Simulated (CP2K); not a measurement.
**GFN2-xTB run of InNH4 (SMILES [NH2][InH2])**

What is the energy change on altering one bond length of InNH4 at GFN2-xTB? 

Program for the calculation: CP2K 2026.2.

1 further run of the same task is left out (it didn't finish).

## (1) The system as given

InNH4: 6 atoms, total charge 0, spin state singlet. SMILES: `[NH2][InH2]`. The shape is that of a PBE0-D4/def2-TZVP optimisation.

Bond lengths: N1–In2 2.007 Å, N1–H3 1.006 Å, N1–H4 1.006 Å, In2–H5 1.712 Å, In2–H6 1.712 Å. Angles: N1–In2–H5 115.0°, N1–In2–H6 115.0°, In2–N1–H3 124.3°, In2–N1–H4 124.3°, H5–In2–H6 130.0°, H3–N1–H4 111.3°.

## (2) Energy and gradient at GFN2-xTB

Input file job.inp:

```
&FORCE_EVAL
    METHOD Quickstep
    &DFT
        &QS
            METHOD XTB
            EPS_DEFAULT 1.0E-10
            &XTB
                GFN_TYPE TBLITE
                &TBLITE
                    METHOD GFN2
                &END TBLITE
                CHECK_ATOMIC_CHARGES F
            &END XTB
        &END QS
        &POISSON
            PERIODIC NONE
            POISSON_SOLVER ANALYTIC
        &END POISSON
        &SCF
            SCF_GUESS ATOMIC
            EPS_SCF 1.0E-06
            MAX_SCF 150
            ADDED_MOS 4
            &DIAGONALIZATION
                ALGORITHM STANDARD
            &END DIAGONALIZATION
            &MIXING
                METHOD DIRECT_P_MIXING
                ALPHA 0.4
            &END MIXING
            &SMEAR ON
                METHOD FERMI_DIRAC
                ELECTRONIC_TEMPERATURE [K] 300
            &END SMEAR
        &END SCF
        &PRINT
            &MOMENTS
                PERIODIC F
                REFERENCE COM
                MAX_MOMENT 1
            &END MOMENTS
            &MO ON
                ENERGIES T
                OCCUPATION_NUMBERS T
                NDIGITS 6
                &EACH
                    QS_SCF 0
                &END EACH
                ADD_LAST NUMERIC
            &END MO
            &HIRSHFELD OFF
            &END HIRSHFELD
        &END PRINT
    &END DFT
    &SUBSYS
        &CELL
            ABC 9.7 11.5 10.6
            PERIODIC NONE
        &END CELL
        &COORD
            N     -0.092200    -1.060500     0.036600
            In     0.095300     0.935900    -0.048300
            H     -0.598000    -1.552900     0.753400
            H      0.311900    -1.697300    -0.629300
            H      1.012500     1.520500    -1.370700
            H     -0.687400     1.790300     1.212100
        &END COORD
        &TOPOLOGY
            &CENTER_COORDINATES
            &END CENTER_COORDINATES
        &END TOPOLOGY
    &END SUBSYS
    &PRINT
        &FORCES ON
        &END FORCES
    &END PRINT
&END FORCE_EVAL

&GLOBAL
    PROJECT job
    RUN_TYPE ENERGY_FORCE
    PRINT_LEVEL MEDIUM
&END GLOBAL
```

The run is started by

```console
$ OMP_NUM_THREADS=1 cp2k.psmp job.inp > job.out
```

Log, cut to the lines that bear on the results:

```text
CP2K| version string:                                       CP2K version 2026.2
[...]
 GLOBAL| Method name                                                        CP2K
[...]
 GLOBAL| Run type                                                   ENERGY_FORCE
[...]
                             - Atoms:                                          6
[...]
                             - Spherical basis functions:                     17
[...]
 Number of electrons:                                                         12
[...]
  *** SCF run converged in    15 steps ***
[...]
  Fermi energy:                                                -0.28269581333282
[...]
 TB_DIPOLE| Moment [Debye]         -0.03373876      -0.39450344       0.01963613
 TB_DIPOLE| Derivative [a.u.]       0.00000000       0.00000000       0.00000000
[...]
 ENERGY| Total FORCE_EVAL ( QS ) energy [hartree]             -6.123466406299967
 FORCES| Atomic forces [hartree/bohr]
 FORCES|   Atom     x               y               z               |f|
 FORCES|      1  9.82257656E-04  1.07357203E-02 -5.21522796E-04   1.07931695E-02
 FORCES|      2 -8.31032237E-04 -9.27533946E-03  3.80585623E-04   9.32026728E-03
 FORCES|      3 -5.97915360E-04 -2.62852918E-03  6.81796288E-04   2.78056013E-03
 FORCES|      4  1.10502179E-04 -2.70277180E-03 -3.90344888E-04   2.73304871E-03
 FORCES|      5 -1.91568386E-03  2.26248941E-03  3.09020978E-03   4.28230072E-03
 FORCES|      6  2.25187162E-03  1.60843071E-03 -3.24072401E-03   4.26148650E-03
 FORCES| Sum    -5.68121938E-17  1.60461922E-17 -1.22731686E-16
 FORCES| Total atomic force                                       1.36191675E-16
[...]
```

Run time: 0.2 s. Hardware: 1 thread of Arm Neoverse V2, shared host.

## (3) The distorted shape at the same level

Input file mol.inp:

```
&GLOBAL
  PROJECT_NAME mol
  RUN_TYPE ENERGY_FORCE
  PRINT_LEVEL MEDIUM
&END

&FORCE_EVAL
  METHOD Quickstep
  &DFT
    CHARGE 0
    MULTIPLICITY 1
    # Quickstep
    &QS
      METHOD XTB
      EPS_DEFAULT 1.0E-10
      &XTB
        GFN_TYPE TBLITE
        &TBLITE
          METHOD GFN2
        &END
        CHECK_ATOMIC_CHARGES F
      &END
    &END
    &POISSON
      PERIODIC NONE
      POISSON_SOLVER ANALYTIC
    &END
    &SCF
      SCF_GUESS ATOMIC
      EPS_SCF 1.0E-06
      MAX_SCF 150
      ADDED_MOS 4
      &DIAGONALIZATION
        ALGORITHM STANDARD
      &END
      &MIXING
        METHOD DIRECT_P_MIXING
        ALPHA 0.4
      &END
      &SMEAR ON
        METHOD FERMI_DIRAC
        ELECTRONIC_TEMPERATURE [K] 300
      &END
    &END
    # extra output
    &PRINT
      &MOMENTS
        PERIODIC F
        REFERENCE COM
        MAX_MOMENT 1
      &END
      &MO ON
        ENERGIES T
        OCCUPATION_NUMBERS T
        NDIGITS 6
        &EACH
          QS_SCF 0
        &END
        ADD_LAST NUMERIC
      &END
      &HIRSHFELD OFF
      &END
    &END
  &END
  # atoms, cell and kinds
  &SUBSYS
    # box in angstrom
    &CELL
      ABC [angstrom] 9.7 11.6 10.6
      PERIODIC NONE
    &END
    &COORD
      N     -0.173013    -0.933151     0.169768
      In     0.014487     1.063249     0.084868
      H     -0.678813    -1.425551     0.886568
      H      0.311900    -1.697300    -0.629300
      H      0.931687     1.647849    -1.237532
      H     -0.768213     1.917649     1.345268
    &END
    &TOPOLOGY
      &CENTER_COORDINATES
      &END
    &END
  &END
  # extra output
  &PRINT
    &FORCES ON
    &END
  &END
&END
```

The run is started by

```console
$ OMP_NUM_THREADS=1 cp2k.psmp -i mol.inp > mol.out 2>&1
```

Log, cut to the lines that bear on the results:

```text
CP2K| version string:                                       CP2K version 2026.2
[...]
 GLOBAL| Method name                                                        CP2K
[...]
 GLOBAL| Run type                                                   ENERGY_FORCE
[...]
                             - Atoms:                                          6
[...]
                             - Spherical basis functions:                     17
[...]
 Number of electrons:                                                         12
[...]
  *** SCF run converged in    16 steps ***
[...]
  Fermi energy:                                                -0.28259931521155
[...]
 TB_DIPOLE| Moment [Debye]         -0.06517267      -0.46587193       0.05994018
 TB_DIPOLE| Derivative [a.u.]       0.00000000       0.00000000       0.00000000
[...]
 ENERGY| Total FORCE_EVAL ( QS ) energy [hartree]             -6.104557796615746
 FORCES| Atomic forces [hartree/bohr]
 FORCES|   Atom     x               y               z               |f|
 FORCES|      1  3.18184048E-02 -3.44639004E-02 -5.10626856E-02   6.93366366E-02
 FORCES|      2  3.69576660E-04 -1.16459749E-02 -1.63481128E-03   1.17659647E-02
 FORCES|      3  1.01581102E-03 -6.00090030E-03 -2.04141128E-03   6.41950437E-03
 FORCES|      4 -3.31217155E-02  4.78416146E-02  5.42300092E-02   7.95409456E-02
 FORCES|      5 -2.16671494E-03  2.58162627E-03  3.49609424E-03   4.85614279E-03
 FORCES|      6  2.08463792E-03  1.68753476E-03 -2.98719524E-03   4.01457647E-03
 FORCES| Sum    -4.33680869E-19  5.63785130E-18 -3.51281504E-17
 FORCES| Total atomic force                                       3.55803372E-17
[...]
```

Run time: 0.2 s. Hardware: 1 thread of Arm Neoverse V2, shared host.

## (4) What came out

Level: GFN2-xTB.

| quantity | value |
| --- | --- |
| first shape: total energy | -6.12347 Eh |
| first shape: dipole moment (from atomic charges alone) | 0.40 D |
| first shape: HOMO energy | -10.01 eV |
| first shape: LUMO energy | -6.78 eV |
| first shape: HOMO–LUMO gap | 3.23 eV |
| first shape: largest force on an atom | 0.555 eV/Å |
| distorted shape: total energy | -6.10456 Eh |
| distorted shape: dipole moment (from atomic charges alone) | 0.47 D |
| distorted shape: HOMO energy | -9.93 eV |
| distorted shape: LUMO energy | -6.78 eV |
| distorted shape: HOMO–LUMO gap | 3.15 eV |
| distorted shape: largest force on an atom | 4.090 eV/Å |
| energy change with the N1–H4 bond stretched from 1.006 to 1.207 Å | 0.515 eV |

**Reading.** With the N1–H4 bond stretched from 1.006 to 1.207 Å the energy rises by 0.51 eV (11.9 kcal/mol). The first shape isn't relaxed at this level, so the change isn't measured from a minimum. The largest force (first shape) is 0.56 eV/Å: the shape isn't a stationary point for this species at this level. The dipole (first shape) comes from point charges on the atoms alone, without atomic dipoles, so it is partial. The dipole (distorted shape) comes from point charges on the atoms alone, without atomic dipoles, so it is partial.
